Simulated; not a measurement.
# RuF4: what a guessed cell relaxes into, part 3 of 3

Where does this trial cell of RuF4 go when cell and atoms are let free?

DFT PBE, scalar-relativistic, plane waves, PAW.

### 4 Final relaxation

The end of the coarse run is made exact in the group found at a tolerance of 0.06 Å and reduced to its primitive cell.

input.yaml

```yaml
crystal:
  lattice:
    - [4.3972050607, 0.0, 0.0]
    - [-2.1986025303, 3.8080912882, 0.0]
    - [0.0, 0.0, 3.9776390799]
  atoms:
    - { symbol: Ru, position: [0.0, 0.0, 0.5], spin: 1.81 }
    - { symbol: F, position: [0.5, 0.0, 0.5], spin: 0.15 }
    - { symbol: F, position: [0.0, 0.5, 0.5], spin: 0.15 }
    - { symbol: F, position: [0.5, 0.5, 0.5], spin: 0.15 }
    - { symbol: F, position: [0.0, 0.0, 0.0] }
basis:
  ecutwfc: 420
kpoints:
  mp_grid: { grid: [12, 12, 10] }
hamiltonian:
  xc: pbe
scf:
  occupations: { method: gaussian, width: 0.1 }
output:
  forces: true
  stress: true
  eigenvalues: true
  populations: true
  write_density: true
  write_potential: true
  elf: true
  volumetric_format: npy
magnetization:
  spin_polarized: true
relax:
  adjacent_minimum: "off"
  f_tol: 0.01
  max_steps: 80
  cell: { stress_tol: 0.05 }
```

On the command line:

```sh
$ dft run input.yaml --threads 1 --pin off --max-ram 2560MiB --backend cpu --events-out ev --progress --plain --runs-dir out
```

Output:

```text
Warning: RAYON_NUM_THREADS=1 ignored (pool sized by the plan → 1); use --threads N
Engine: dft, aarch64-unknown-linux-gnu
Pseudopotentials: kind: paw
Pseudopotential: Ru, paw, valence charge 16, recommended cutoff 420 eV (normal), Ru.paw
Pseudopotential: F, paw, valence charge 7, recommended cutoff 420 eV (normal), F.paw
Functional definition: PBE
  parameter kappa = 0.804
  parameter beta = 0.06672455060314922
  exchange = pbe_x(kappa = kappa, mu = beta*pi^2/3)
  correlation = pbe_c(beta = beta)
Crystal: 5 atoms, lattice volume = 66.605 Å³
Basis set: ecut = 420 eV, 1315 PW (Γ), exchange–correlation on 60×60×54 points (8 copies of the dense FFT grid, shifted against one another)
Bands: 29, of which v1, the nominal top of the filled ones, is band 22 counted from 1 (21 counted from 0)
Symmetry: 24 space group operations
Space group: P6/mmm (ITA 191), of the structure as read, at distance tolerance 4.1e-5 Å
Magnetic group: BNS 191.233 (UNI 1463), of the structure as read, at distance tolerance 4.1e-5 Å
k-points: 114 of 1440
Non-local potential: Ru, projectors of the file, l = 0: 3, l = 1: 2, l = 2: 2, l = 3: 1
Non-local potential: F, projectors of the file, l = 0: 2, l = 1: 2, l = 2: 1
PAW form: soft (Blöchl's): semilocal exchange-correlation on the pseudo side does not see the compensation charge
PAW one-centre angular grid: Ru, 590 points (default); XC on 64 Gauss nodes
PAW one-centre angular grid: F, 110 points (default); XC on 64 Gauss nodes
Initial density: superposition of atomic densities (chi_scale 0.1, normalization cell, long waves kept (reshape's long-wave potential 0.02 eV rms))
Starting moments: Σ|m| = 2.26 μB on 4 of 5 sites
Initial wavefunctions: pseudopotential atomic-orbital guess
Functional: x = pbe(κ = 0.804, μ = 0.2195149727645171), c = pbe(β = 0.06672455060314922)
SCF iter   1: F=—  HF=-9104.749956 eV  |F-HF|=—  |Δ(HF+E_count)|=         —  Δρ=5.47e-2 (↑4.87e-2 ↓5.47e-2)  dr2=2.79e0  dr2_m=3.73e-1  M=2.559 μB ∫|m|=2.565 μB  β_m=0.30  ethr=3.10e-3  ⟨swp⟩=5.8  Hψ=27013  notcnv=0
Mixer restart at iter 1: flushing history
preconditioner: auto → none  [metal: Δε(μ)=0.003 eV  Ē_g=14.329 eV  σ=0.100 eV  W_gap=0.02  n_scr=20 (ndim 8)  ℏωp=27.3 eV  f_vac=0.221  D(μ)=6.44/eV (n_scr^D=70)  sad-step TF]
SCF iter   2: F=—  HF=-9104.139508 eV  |F-HF|=—  |Δ(HF+E_count)|=   6.10e-1  Δρ=3.24e-2 (↑3.24e-2 ↓2.28e-2)  dr2=3.55e-1  dr2_m=9.24e-2  M=2.411 μB ∫|m|=2.417 μB  β_m=0.39  ethr=3.10e-3  ⟨swp⟩=2.4  Hψ=10838  notcnv=0  defer=282
SCF iter   3: F=—  HF=-9104.789098 eV  |F-HF|=—  |Δ(HF+E_count)|=   6.50e-1  Δρ=1.67e-2 (↑1.67e-2 ↓1.46e-2)  dr2=1.84e-1  dr2_m=2.91e-2  M=2.286 μB ∫|m|=2.294 μB  β_m=0.69  ethr=8.07e-4  ⟨swp⟩=2.0  Hψ=8682  notcnv=0  defer=280
SCF iter   4: F=—  HF=-9105.552489 eV  |F-HF|=—  |Δ(HF+E_count)|=         —  Δρ=1.36e-2 (↑8.26e-3 ↓1.36e-2)  dr2=9.12e-2  dr2_m=4.86e-2  M=2.456 μB ∫|m|=2.465 μB  β_m=0.69  ethr=4.18e-4  ⟨swp⟩=2.3  Hψ=12668  notcnv=0  defer=285
Mixer restart at iter 4: flushing history
SCF iter   5: F=—  HF=-9105.675357 eV  |F-HF|=—  |Δ(HF+E_count)|=   1.23e-1  Δρ=9.22e-3 (↑8.32e-3 ↓9.22e-3)  dr2=1.13e-1  dr2_m=1.37e-2  M=2.571 μB ∫|m|=2.580 μB  β_m=0.58  ethr=2.07e-4  ⟨swp⟩=2.0  Hψ=13485  notcnv=0  defer=341
SCF iter   6: F=—  HF=-9105.650744 eV  |F-HF|=—  |Δ(HF+E_count)|=   2.46e-2  Δρ=8.14e-3 (↑3.05e-3 ↓8.14e-3)  dr2=2.84e-2  dr2_m=1.76e-2  M=2.559 μB ∫|m|=2.571 μB  β_m=0.67  ethr=2.07e-4  ⟨swp⟩=2.2  Hψ=11373  notcnv=0  defer=332
SCF iter   7: F=—  HF=-9105.669090 eV  |F-HF|=—  |Δ(HF+E_count)|=   1.83e-2  Δρ=5.27e-3 (↑5.27e-3 ↓2.83e-3)  dr2=2.39e-2  dr2_m=4.04e-3  M=2.646 μB ∫|m|=2.657 μB  β_m=0.52  ethr=6.45e-5  ⟨swp⟩=2.0  Hψ=13642  notcnv=0  defer=331
SCF iter   8: F=—  HF=-9105.663216 eV  |F-HF|=—  |Δ(HF+E_count)|=   5.87e-3  Δρ=1.97e-3 (↑1.97e-3 ↓8.84e-4)  dr2=3.78e-3  dr2_m=6.45e-4  M=2.684 μB ∫|m|=2.695 μB  β_m=0.58  ethr=5.44e-5  ⟨swp⟩=2.4  Hψ=10712  notcnv=0  defer=330
SCF iter   9: F=—  HF=-9105.661715 eV  |F-HF|=—  |Δ(HF+E_count)|=   1.50e-3  Δρ=9.31e-4 (↑5.75e-4 ↓9.31e-4)  dr2=1.31e-3  dr2_m=1.06e-4  M=2.700 μB ∫|m|=2.712 μB  β_m=0.58  ethr=8.58e-6  ⟨swp⟩=2.7  Hψ=12447  notcnv=0  defer=329
SCF iter  10: F=—  HF=-9105.662088 eV  |F-HF|=—  |Δ(HF+E_count)|=   3.73e-4  Δρ=2.60e-4 (↑1.80e-4 ↓2.60e-4)  dr2=7.29e-5  dr2_m=1.68e-5  M=2.698 μB ∫|m|=2.710 μB  β_m=0.79  ethr=2.97e-6  ⟨swp⟩=2.2  Hψ=10109  notcnv=0  defer=329
SCF iter  11: F=—  HF=-9105.662542 eV  |F-HF|=—  |Δ(HF+E_count)|=   4.54e-4  Δρ=3.69e-5 (↑2.76e-5 ↓3.69e-5)  dr2=1.28e-6  dr2_m=1.66e-7  M=2.698 μB ∫|m|=2.711 μB  β_m=0.75  ethr=1.66e-7  ⟨swp⟩=2.1  Hψ=11648  notcnv=0  defer=327
SCF iter  12: F=—  HF=-9105.662543 eV  |F-HF|=—  |Δ(HF+E_count)|=   6.87e-7  Δρ=9.42e-6 (↑8.54e-6 ↓9.42e-6)  dr2=3.34e-8  dr2_m=1.87e-8  M=2.698 μB ∫|m|=2.711 μB  β_m=0.87  ethr=2.90e-9  ⟨swp⟩=2.1  Hψ=11302  notcnv=0  defer=327
SCF iter  13: F=—  HF=-9105.662543 eV  |F-HF|=—  |Δ(HF+E_count)|=   7.13e-8  Δρ=3.68e-6 (↑1.53e-6 ↓3.68e-6)  dr2=8.02e-9  dr2_m=1.94e-9  M=2.698 μB ∫|m|=2.711 μB  β_m=0.85  ethr=7.58e-11  ⟨swp⟩=2.0  Hψ=11378  notcnv=0  defer=327
SCF iter  14: F=-9105.662543 eV  HF=-9105.662543 eV  |F-HF|=2.38e-10  |Δ(HF+E_count)|=  4.35e-10  Δρ=5.23e-7 (↑3.83e-7 ↓5.23e-7)  dr2=3.53e-10  dr2_m=2.39e-11  M=2.698 μB ∫|m|=2.711 μB  ethr=1.82e-11  ⟨swp⟩=10.0  Hψ=42064  notcnv=0
SCF 1 converged in 14 iterations: F = -9105.662543 eV  dr2 = 3.53e-10
relax step   1: F+E_penalty+E_count = -9105.66254276 eV  Δ(F+E_penalty+E_count) = +0.000e0 eV  max|allowed force component| = 1.381e-29 eV/Å  Δτ_max = 0.0000 Å  P = -0.182 GPa  Ω = 66.605 Å³  (14 SCF iters, dr2 threshold 1.00e-7 eV, accepted)
[... 16 lines left out ...]
relax step   2: F+E_penalty+E_count = -9105.66356253 eV  Δ(F+E_penalty+E_count) = -1.020e-3 eV  max|allowed force component| = 1.357e-29 eV/Å  Δτ_max = 0.0000 Å  P = -0.101 GPa  Ω = 66.522 Å³  energy of the carried Pulay correction = +4.051e-4 eV  (8 SCF iters, dr2 threshold 5.00e-7 eV, accepted)
[... 12 lines left out ...]
relax step   3: F+E_penalty+E_count = -9105.66424409 eV  Δ(F+E_penalty+E_count) = -6.816e-4 eV  max|allowed force component| = 2.188e-29 eV/Å  Δτ_max = 0.0000 Å  P = -0.004 GPa  Ω = 66.424 Å³  energy of the carried Pulay correction = +8.785e-4 eV  (8 SCF iters, dr2 threshold 5.00e-7 eV, accepted)
[... 14 lines left out ...]
relax step   4: F+E_penalty+E_count = -9105.66341849 eV  Δ(F+E_penalty+E_count) = +8.256e-4 eV  max|allowed force component| = 4.439e-29 eV/Å  Δτ_max = 0.0000 Å  P = -0.030 GPa  Ω = 66.424 Å³  stress off target by 6.63e-2 GPa  SCF on the basis re-selected at this cell (its energy is not comparable with the rows above)  (10 SCF iters)
[... 13 lines left out ...]
relax step   5: F+E_penalty+E_count = -9105.66354244 eV  Δ(F+E_penalty+E_count) = -1.239e-4 eV  max|allowed force component| = 5.469e-29 eV/Å  Δτ_max = 0.0000 Å  P = -0.001 GPa  Ω = 66.399 Å³  energy of the carried Pulay correction = +1.194e-4 eV  (8 SCF iters, dr2 threshold 1.10e-8 eV, accepted)
[... 12 lines left out ...]
relax step   6: F+E_penalty+E_count = -9105.66342358 eV  Δ(F+E_penalty+E_count) = +1.189e-4 eV  max|allowed force component| = 1.872e-29 eV/Å  Δτ_max = 0.0000 Å  P = -0.003 GPa  Ω = 66.399 Å³  stress off target by 6.14e-3 GPa  SCF on the basis re-selected at this cell (its energy is not comparable with the rows above)  (9 SCF iters)
basis re-selected at this cell: Δ(F+E_penalty+E_count) = +1.189e-4 eV, ΔP = -0.002 GPa vs the last step (what re-selecting the basis moved, of the pressure what is left beyond the Pulay correction that the steps carried, after the strain that the cell walked since its last selection, with what the two solves' SCF thresholds leave and, on support functions, any second-order correction that the steps lacked; it is no measure of the basis error at this ecutwfc). This SCF's stress stands 6.14e-3 GPa from its target on what of the cell is left free (relax.cell.stress_tol is 5.00e-2 GPa) and its largest allowed force component is 1.87e-29 eV/Å (relax.f_tol is 1.00e-2 eV/Å): within both
SCF converged after 9 iterations
Magnetization: 2.6596 μB (23.3298 up, 20.6702 down)
Absolute magnetization: 2.6731 μB (∫|ρ↑−ρ↓|, with the PAW one-centre terms)
Spin contamination: 0.0216 ħ² per cell (⟨S²⟩ above its minimum at these occupations)
Per-site moments (μB) at R_I (Å): [(1.5713123331481857, 0.8167845874547279), (0.13558642100172125, 0.9075103093028829), (0.13558642100172058, 0.907510309302883), (0.13558642100172036, 0.9075103093028829), (0.12690221936130833, 0.8167845874547279)]
Free energy (F): -9105.663424 eV
Harris-Foulkes:  -9105.663424 eV  (|F-HF|=5.46e-12)
Internal energy: -9105.637616 eV  (E = F + TS)
E sigma→0 (E₀):  -9105.650520 eV
Entropy (-TS):   -0.025807 eV (-5.161 meV/atom)
Fermi energy:    4.385733 eV
--- Per-component energies (eV) ---
  E_band       = -495.019325
  E_kinetic    = 1323.169647
  E_local      = -4952.790455  (includes V_loc(G=0)·N_el)
  E_nonlocal   = 640.602921
  E_hartree    = 1807.559340
  E_xc         = -501.743854
  E_vxc        = -637.635609  (∫ρ·V_xc dr)
  E_paw        = -4261.380522  (= ΣΔE_a)
  E_vpaw       = -483.492309  (= ΣTr[D̂ρ^β])
  E_aug_tail   = 0.007840  (compensation charges beyond the density's cutoff)
  E_ewald      = -3161.062534
  E_smearing   = -0.025807  (= −TS)
  E_closure    = 0.000000  (closes the sum)
  Σ components = -9105.663424   (vs F -9105.663424, Δ=0.00e0)
--- Forces (eV/Å), atoms counted from 1 ---
  atom   1  Ru    -0.00000000     0.00000000     0.00000000
  atom   2  F      0.00000000     0.00000000     0.00000000
  atom   3  F      0.00000000     0.00000000     0.00000000
  atom   4  F     -0.00000000     0.00000000     0.00000000
  atom   5  F     -0.00000000    -0.00000000     0.00000000
  max |Σ_I F_I| component: 4.10e-29 eV/Å
--- Stress (GPa, compression-positive) ---
       -0.001775      -0.000000       0.000000
       -0.000000      -0.001775       0.000000
        0.000000       0.000000      -0.006140
  P = ⅓ Tr σ = -0.0032 GPa (-0.032 kbar)
--- Band table (eV; the first three rows and the last of 228) ---
  k-point 0 ↑: bands = ["-70.4557", "-40.4033", "-40.3801", "-40.3801", "-19.7252", "-18.5263", "-16.8173", "-16.8173", "-1.7228", "-1.1853", "-1.1853", "-1.1061", "0.0644", "0.0644", "0.8664", "1.7412", "1.7412", "2.2419", "2.2419", "2.2551", "2.3762", "2.3762", "3.1437", "4.1437", "4.1437", "9.6121", "15.2296", "19.2506", "19.4991"]
[... 3 lines left out ...]
--- Relaxed structure (4 steps of the walk, 4 accepted, 2 SCFs on fresh bases) ---
  F+E_penalty+E_count = -9105.66342358 eV   max|allowed force component| = 1.872e-29 eV/Å   (the final SCF, on the basis selected at the relaxed cell)
  cell:  # Å, volume = 66.3987 Å³
    - [4.4000499844988274, -2.888634929306843e-11, 0.0]
    - [-2.2000249922243973, 3.8105550645117527, 0.0]
    - [0.0, 0.0, 3.960167696750196]
  atoms:
    - { symbol: Ru, position: [1.0479655539411108e-36, 1.000957188207554e-36, 0.5] }
    - { symbol: F, position: [0.5000000000000001, 0.0, 0.5] }
    - { symbol: F, position: [0.0, 0.5, 0.5] }
    - { symbol: F, position: [0.5, 0.5000000000000001, 0.5] }
    - { symbol: F, position: [-7.20594518157934e-37, -7.112064231999223e-37, 0.0] }
--- Löwdin populations: 5 sites ---
  site symbol       q [e]    m [muB]
     0     Ru     14.3205     2.0036
     1      F      7.3819     0.1507
     2      F      7.3819     0.1507
     3      F      7.3819     0.1507
     4      F      7.3721     0.1515
  spilling = 0.003673 (of n_electrons = 44.000000)
```

Wall time 3.7 min (1 thread of Arm Neoverse V2, shared host); peak memory 0.57 GiB.

Step by step:

```
step  E - E(step 1) (eV/cell)  largest force component (eV/Å)  pressure (GPa)  volume (Å³)
   1                   0.0000                          0.0000           -0.18        66.61
   2                  -0.0010                          0.0000           -0.10        66.52
   3                  -0.0017                          0.0000            0.00        66.42
   4                  -0.0009                          0.0000           -0.03        66.42
   5                  -0.0010                          0.0000            0.00        66.40
   6                  -0.0009                          0.0000            0.00        66.40
```

Step 1 is the start. Steps 4, 6 each repeat the geometry before them on a plane-wave basis chosen anew, so the energy can jump there without any move.

|  | before | after | change |
| --- | --- | --- | --- |
| a (Å) | 4.397 | 4.400 | +0.1 % |
| b (Å) | 4.397 | 4.400 | +0.1 % |
| c (Å) | 3.978 | 3.960 | -0.4 % |
| volume (Å³/atom) | 13.32 | 13.28 | -0.3 % |
| shortest distance (Å) | 1.989 | 1.980 | -0.4 % |
| space group (0.01 Å) | P6/mmm | P6/mmm | same |

The run keeps the 24 symmetry operations of the start, so it could not have lowered the symmetry.

Per atom:

```
atom  moment in the atom's sphere (μB)  Löwdin electrons
 Ru1                              1.57             14.32
  F2                              0.14              7.38
  F3                              0.14              7.38
  F4                              0.14              7.38
  F5                              0.13              7.37
```

The Löwdin counts miss 0.16 of the 44 electrons, which the atomic orbitals do not span, so they are no charges.

Density in a lattice plane of the grid's cell (edges 4.40 and 4.40 Å, at 0.500 of the third edge), which holds Ru and F.

Ten even steps from ' ' (0.15 e/Å³) to '@' (13.14 e/Å³):
```
##**==::        ..::++%%##++::        ..::==**##
++--::          ..::====--::          ..::==++++
::..              ........            ..::------
                                        ........
                                                
                                                
........                ........                
--====::..            ::--==--::..            ..
##%%**--..        ..::++####++::..          ::++
@@%%++::          ::++%%@@%%++::          ::++%%
##++::          ..::++####++::..        ..--**%%
--..            ..::--==--::            ..::====
..                ........                ......
                                                
                                                
  ........                                      
::------::..            ........              ..
++++++==::..          ::--====::..          ::--
####**==::..        ::++##%%++::..        ::==**
####**--..        ::==%%@@%%==::        ..--**##
```
Columns run along the first of these edges and rows up along the second, over one cell in 24 and 20 even steps from the bottom left corner. Atoms in the plane (fractional): Ru at (0.00, 0.00), F at (0.50, 0.00), F at (0.00, 0.50), F at (0.50, 0.50).

ELF in the same plane.

Values, 12 rows by 12 columns:
```
0.57 0.59 0.20 0.26 0.73 0.77 0.75 0.73 0.27 0.20 0.59 0.59
0.49 0.20 0.08 0.19 0.67 0.82 0.63 0.22 0.09 0.19 0.49 0.59
0.16 0.26 0.19 0.07 0.18 0.20 0.09 0.21 0.24 0.15 0.19 0.20
0.62 0.73 0.67 0.18 0.03 0.23 0.63 0.72 0.62 0.24 0.09 0.27
0.68 0.77 0.82 0.20 0.23 0.77 0.74 0.70 0.72 0.21 0.22 0.73
0.45 0.75 0.63 0.09 0.63 0.74 0.51 0.74 0.63 0.09 0.63 0.75
0.68 0.73 0.22 0.21 0.72 0.70 0.74 0.77 0.23 0.20 0.82 0.77
0.62 0.27 0.09 0.24 0.62 0.72 0.63 0.23 0.03 0.18 0.67 0.73
0.16 0.20 0.19 0.15 0.24 0.21 0.09 0.20 0.18 0.07 0.19 0.26
0.49 0.59 0.49 0.19 0.09 0.22 0.63 0.82 0.67 0.19 0.08 0.20
0.57 0.59 0.59 0.20 0.27 0.73 0.75 0.77 0.73 0.26 0.20 0.59
0.13 0.57 0.49 0.16 0.62 0.68 0.45 0.68 0.62 0.16 0.49 0.57
```
Columns run along the first of these edges and rows up along the second, over one cell in 12 and 12 even steps from the bottom left corner. Atoms in the plane (fractional): Ru at (0.00, 0.00), F at (0.50, 0.00), F at (0.00, 0.50), F at (0.50, 0.50).

Both are smooth fields of the valence electrons: close to the nuclei they are not physical.

Spin density (up less down) in a lattice plane of the grid's cell (edges 4.40 and 4.40 Å, at 0.500 of the third edge), which holds Ru and F.

Ten even steps from ' ' (-0.01 e/Å³) to '@' (1.33 e/Å³):
```
%%**++--..          ..::::            ::--++##%%
++==--..            ......          ..::--++****
--::..                              ..::--======
....                                  ..::::::::
                                        ......  
                                                
                                                
    ..                  ..                      
  ::::..            ..::::..                    
::::..              ..::::::..              ..::
                      ..::::..            ..::::
                        ..                  ..  
                                                
                                                
    ......                                      
..::::::::..                                  ..
--======--::..                              ..::
++****++--::..          ......            ..--==
%%%%##++--::            ::::..          ..--++**
@@%%**==::..          ..::..          ..::==**%%
```
Columns run along the first of these edges and rows up along the second, over one cell in 24 and 20 even steps from the bottom left corner. Atoms in the plane (fractional): Ru at (0.00, 0.00), F at (0.50, 0.00), F at (0.00, 0.50), F at (0.50, 0.50).

Maxima of ELF outside the ion cores: 0.84 beside F, off the lines to its neighbours, 0.5 Å from F; 0.84 in the shell around F, 0.6 Å from F.

### 5 Results

This closing draws on all 3 parts. Changes of volume or cell count from the first structure of part 1.

```
                                                              quantity                                                                       value
                                symmetry at the end (tolerance 0.05 Å)                                                space group P6/mmm (No. 191)
                                                     conventional cell  a = 4.400 Å, b = 4.400 Å, c = 3.960 Å, α = 90.00°, β = 90.00°, γ = 120.00°
                                                                volume                                                               13.28 Å³/atom
energy over the elements (uncorrected; H, N, O, F and Cl as molecules)                                                               -0.92 eV/atom
                                                       gap on the mesh                                                                none (metal)
                                                          total moment                                                                2.66 μB/cell
```

The space group P6/mmm (No. 191) is kept, and the volume per atom grows by 13.1 % from the first guess. It lies below the elements, which doesn't yet make it stable: competing phases were not computed in this session. No finished test with a distortion of lower symmetry is shown, so the end may be a saddle point. Other magnetic orders were not searched.
